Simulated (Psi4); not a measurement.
**wB97X-3c/vDZP (density fitting, core potential) run of SbH2I (SMILES [H][Sb]([H])[I])**

Aim: the energy change on altering one bond length of SbH2I at wB97X-3c/vDZP (density fitting, core potential), from 2 runs. The job is set up through a QCSchema input.

Program for the calculation: Psi4 1.11.

## (1) The structure to begin with

The species is SbH2I (4 atoms), meant as a singlet with charge 0. As SMILES, `[H][Sb]([H])[I]`. Geometry: a GFN2-xTB relaxation, a rough one for these elements and not checked as a minimum.

Bond lengths: Sb1–I4 2.695 Å, Sb1–H2 1.703 Å, Sb1–H3 1.702 Å. Angles: H2–Sb1–I4 90.5°, H3–Sb1–I4 90.6°, H2–Sb1–H3 88.0°.

## (2) Energy and forces at wB97X-3c/vDZP (density fitting, core potential)

Contents of input.json:

```json
{
  "schema_name": "qcschema_input",
  "schema_version": 1,
  "molecule": {
    "schema_name": "qcschema_molecule",
    "schema_version": 2,
    "symbols": ["Sb", "H", "H", "I"],
    "geometry": [0.19486856, 0.36078651, 1.65976535, 2.7979474, 0.31501734, -0.23139696, -1.02969287, 2.61980292, -0.27618347, -1.96312309, -3.29560677, -1.15218492],
    "molecular_charge": 0,
    "molecular_multiplicity": 1,
    "fix_symmetry": "c1"
  },
  "driver": "gradient",
  "model": {
    "method": "wb97x-3c",
    "basis": "(auto)"
  },
  "keywords": {
    "scf_type": "disk_df"
  }
}
```

Run with:

```console
$ psi4 --qcschema input.json -n 1 --memory 1600MB
```

stdout, shortened:

```text
[...]
    !!!  WARNING: ECP capability is in beta. Please check occupations closely.  !!!
[...]
  Running in c1 symmetry.
[...]
  Nuclear repulsion =   12.519058932840990
[...]
  Multiplicity = 1
[...]
  Nalpha       = 7
  Nbeta        = 7
[...]
    Number of basis functions: 36
[...]
   @DF-RKS iter   1:   -18.01381865986355   -1.28913e+00   6.95216e-03 ADIIS/DIIS
[...]
   @DF-RKS iter  12:   -18.09149449212982   -4.86722e-13   2.67565e-09 DIIS
[...]
    Orbital Energies [Eh]
    ---------------------
    Doubly Occupied:
       1A     -0.830436     2A     -0.702469     3A     -0.470493
       4A     -0.443223     5A     -0.397748     6A     -0.358351
       7A     -0.344437
[...]
  @DF-RKS Final Energy:   -18.09149449212982
   => Energetics <=
    Nuclear Repulsion Energy =             12.5190589328409896
    One-Electron Energy =                 -53.0135044432912963
    Two-Electron Energy =                  24.4668729003113299
    DFT Exchange-Correlation Energy =      -2.0597021512746472
    Empirical Dispersion Energy =          -0.0042197307161937
    VV10 Nonlocal Energy =                  0.0000000000000000
    Total Energy =                        -18.0914944921298151
[...]
 Multipole Moments:
 ------------------------------------------------------------------------------------
     Multipole            Electronic (a.u.)      Nuclear  (a.u.)        Total (a.u.)
 ------------------------------------------------------------------------------------
 L = 1.  Multiply by 2.5417464519 to convert [e a0] to [Debye]
 Dipole X            :         -1.1724485            1.5416205            0.3691720
 Dipole Y            :         -1.8704385            2.4965164            0.6260779
 Dipole Z            :          3.7819048           -3.2969843            0.4849205
 Magnitude           :                                                    0.8737330
[...]
  -Total Gradient:
     Atom            X                  Y                   Z
    ------   -----------------  -----------------  -----------------
       1       -0.003761506831    -0.006007457464     0.000091539089
       2       -0.003667917391    -0.000443558116    -0.002294735009
       3        0.001469698410    -0.003465424512    -0.002100382098
       4        0.005983903610     0.009954543845     0.004332756786
[...]
```

The result, in JSON:

```text
{
 "driver": "gradient",
 "model": {
  "method": "wb97x-3c",
  "basis": "(auto)"
 },
 "success": true,
 "return_result": [-0.003761506830889525, -0.006007457464021932, 9.15390887138077e-05, -0.003667917391474216, -0.00044355811624758023, -0.0022947350092635613, 0.0014696984095433326, -0.0034654245119025893, -0.0021003820981269016, 0.005983903610116823, 0.009954543845055733, 0.004332756786143264],
 "properties": {
  "calcinfo_nbasis": 36,
  "calcinfo_nmo": 36,
  "calcinfo_nalpha": 7,
  "calcinfo_nbeta": 7,
  "calcinfo_natom": 4,
  "nuclear_repulsion_energy": 12.519058932840988,
  "return_energy": -18.091494492129815,
  "return_gradient": [-0.003761506830889525, -0.006007457464021932, 9.15390887138077e-05, -0.003667917391474216, -0.00044355811624758023, -0.0022947350092635613, 0.0014696984095433326, -0.0034654245119025893, -0.0021003820981269016, 0.005983903610116823, 0.009954543845055733, 0.004332756786143264],
  "scf_one_electron_energy": -53.013504443291296,
  "scf_two_electron_energy": 24.46687290031133,
  "scf_xc_energy": -2.059702151274647,
  "scf_dispersion_correction_energy": -0.004219730716193703,
  "scf_dipole_moment": [0.3691719900063748, 0.6260778668953337, 0.4849204710493442],
  "scf_total_energy": -18.091494492129815,
  "scf_total_gradient": [-0.003761506830889525, -0.006007457464021932, 9.15390887138077e-05, -0.003667917391474216, -0.00044355811624758023, -0.0022947350092635613, 0.0014696984095433326, -0.0034654245119025893, -0.0021003820981269016, 0.005983903610116823, 0.009954543845055733, 0.004332756786143264],
  "scf_iterations": 12
 }
}
```

It took 4.5 s on 1 thread of Intel Xeon 6975P-C (Granite Rapids), shared host; peak memory 0.32 GiB.

## (3) The distorted shape at the same level

Contents of job.json:

```json
{
 "schema_name": "qcschema_input",
 "schema_version": 1,
 "molecule": {
  "schema_name": "qcschema_molecule",
  "schema_version": 2,
  "symbols": ["Sb", "H", "H", "I"],
  "geometry": [-3.70968545, 0.42943837, 4.49646158, 2.7979474, 0.31501734, -0.23139696, -4.93424688, 2.68845478, 2.56051276, -5.8676771, -3.22695491, 1.68451132],
  "molecular_charge": 0,
  "molecular_multiplicity": 1,
  "fix_symmetry": "c1"
 },
 "driver": "gradient",
 "model": {
  "method": "wb97x-3c",
  "basis": "(auto)"
 },
 "keywords": {
  "reference": "rks",
  "scf_type": "disk_df"
 }
}
```

Run with:

```console
$ psi4 --qcschema job.json -n 1 --memory 1600MB
```

stdout, shortened:

```text
[...]
    !!!  WARNING: ECP capability is in beta. Please check occupations closely.  !!!
[...]
  Running in c1 symmetry.
[...]
  Nuclear repulsion =   11.054569351134061
[...]
  Multiplicity = 1
[...]
  Nalpha       = 7
  Nbeta        = 7
[...]
    Number of basis functions: 36
[...]
   @DF-RKS iter   1:   -17.66761737610497   -1.10462e+00   1.01242e-02 ADIIS/DIIS
[...]
   @DF-RKS iter  14:   -17.90446216963578   -6.88161e-12   5.63604e-09 DIIS
[...]
    Orbital Energies [Eh]
    ---------------------
    Doubly Occupied:
       1A     -0.859514     2A     -0.708949     3A     -0.481048
       4A     -0.431300     5A     -0.404836     6A     -0.379900
       7A     -0.278943
[...]
  @DF-RKS Final Energy:   -17.90446216963578
   => Energetics <=
    Nuclear Repulsion Energy =             11.0545693511340613
    One-Electron Energy =                 -49.7860555512550462
    Two-Electron Energy =                  22.7747666839318015
    DFT Exchange-Correlation Energy =      -1.9440694557586795
    Empirical Dispersion Energy =          -0.0036731976879189
    VV10 Nonlocal Energy =                  0.0000000000000000
    Total Energy =                        -17.9044621696357815
[...]
 Multipole Moments:
 ------------------------------------------------------------------------------------
     Multipole            Electronic (a.u.)      Nuclear  (a.u.)        Total (a.u.)
 ------------------------------------------------------------------------------------
 L = 1.  Multiply by 2.5417464519 to convert [e a0] to [Debye]
 Dipole X            :         -6.6841350            5.2256532           -1.4584818
 Dipole Y            :         -2.1442145            2.4317419            0.2875274
 Dipole Z            :          7.2103191           -5.9734697            1.2368494
 Magnitude           :                                                    1.9338143
[...]
  -Total Gradient:
     Atom            X                  Y                   Z
    ------   -----------------  -----------------  -----------------
       1       -0.014060914652     0.003671545292     0.013455181861
       2        0.014325882978    -0.000891529870    -0.011103809726
       3       -0.000254812984    -0.002533708208    -0.000006437883
       4        0.000025941059    -0.000179531613    -0.002286654769
[...]
```

The result, in JSON:

```text
{
 "driver": "gradient",
 "model": {
  "method": "wb97x-3c",
  "basis": "(auto)"
 },
 "success": true,
 "return_result": [-0.014060914651967888, 0.0036715452924582885, 0.013455181860914371, 0.014325882977925763, -0.0008915298699402219, -0.011103809725553854, -0.0002548129840075606, -0.0025337082083523774, -6.437882926830584e-06, 2.5941058835857845e-05, -0.00017953161347412748, -0.0022866547693540626],
 "properties": {
  "calcinfo_nbasis": 36,
  "calcinfo_nmo": 36,
  "calcinfo_nalpha": 7,
  "calcinfo_nbeta": 7,
  "calcinfo_natom": 4,
  "nuclear_repulsion_energy": 11.054569351134061,
  "return_energy": -17.90446216963578,
  "return_gradient": [-0.014060914651967888, 0.0036715452924582885, 0.013455181860914371, 0.014325882977925763, -0.0008915298699402219, -0.011103809725553854, -0.0002548129840075606, -0.0025337082083523774, -6.437882926830584e-06, 2.5941058835857845e-05, -0.00017953161347412748, -0.0022866547693540626],
  "scf_one_electron_energy": -49.786055551255046,
  "scf_two_electron_energy": 22.7747666839318,
  "scf_xc_energy": -1.9440694557586795,
  "scf_dispersion_correction_energy": -0.0036731976879189124,
  "scf_dipole_moment": [-1.4584817984411877, 0.2875273772244338, 1.2368494327358333],
  "scf_total_energy": -17.90446216963578,
  "scf_total_gradient": [-0.014060914651967888, 0.0036715452924582885, 0.013455181860914371, 0.014325882977925763, -0.0008915298699402219, -0.011103809725553854, -0.0002548129840075606, -0.0025337082083523774, -6.437882926830584e-06, 2.5941058835857845e-05, -0.00017953161347412748, -0.0022866547693540626],
  "scf_iterations": 14
 }
}
```

Run time: 4.5 s. Hardware: 1 thread of Intel Xeon 6975P-C (Granite Rapids), shared host; peak memory 0.32 GiB.

## (4) What came out

At wB97X-3c/vDZP (density fitting, core potential):

| quantity | value |
| --- | --- |
| first shape: total energy | -18.09149 Eh |
| first shape: dipole moment | 2.22 D |
| first shape: HOMO energy | -9.37 eV |
| first shape: LUMO energy | -0.18 eV |
| first shape: HOMO–LUMO gap | 9.19 eV |
| first shape: largest force on an atom | 0.637 eV/Å |
| distorted shape: total energy | -17.90446 Eh |
| distorted shape: dipole moment | 4.92 D |
| distorted shape: HOMO energy | -7.59 eV |
| distorted shape: LUMO energy | -3.63 eV |
| distorted shape: HOMO–LUMO gap | 3.96 eV |
| distorted shape: largest force on an atom | 1.018 eV/Å |
| energy change with the Sb1–H2 bond stretched from 1.703 to 4.257 Å | 5.089 eV |

In words: One bond (distorted shape) is far stretched, which a spin-restricted single reference describes badly; a broken-symmetry solution may lie lower. With the Sb1–H2 bond stretched from 1.703 to 4.257 Å the energy rises by 5.09 eV (491 kJ/mol). The first shape isn't relaxed at this level, so the change isn't measured from a minimum. A restricted reference can't describe the breaking bond well at this length. The largest force (first shape) is 0.64 eV/Å: the shape isn't a stationary point for this species at this level.
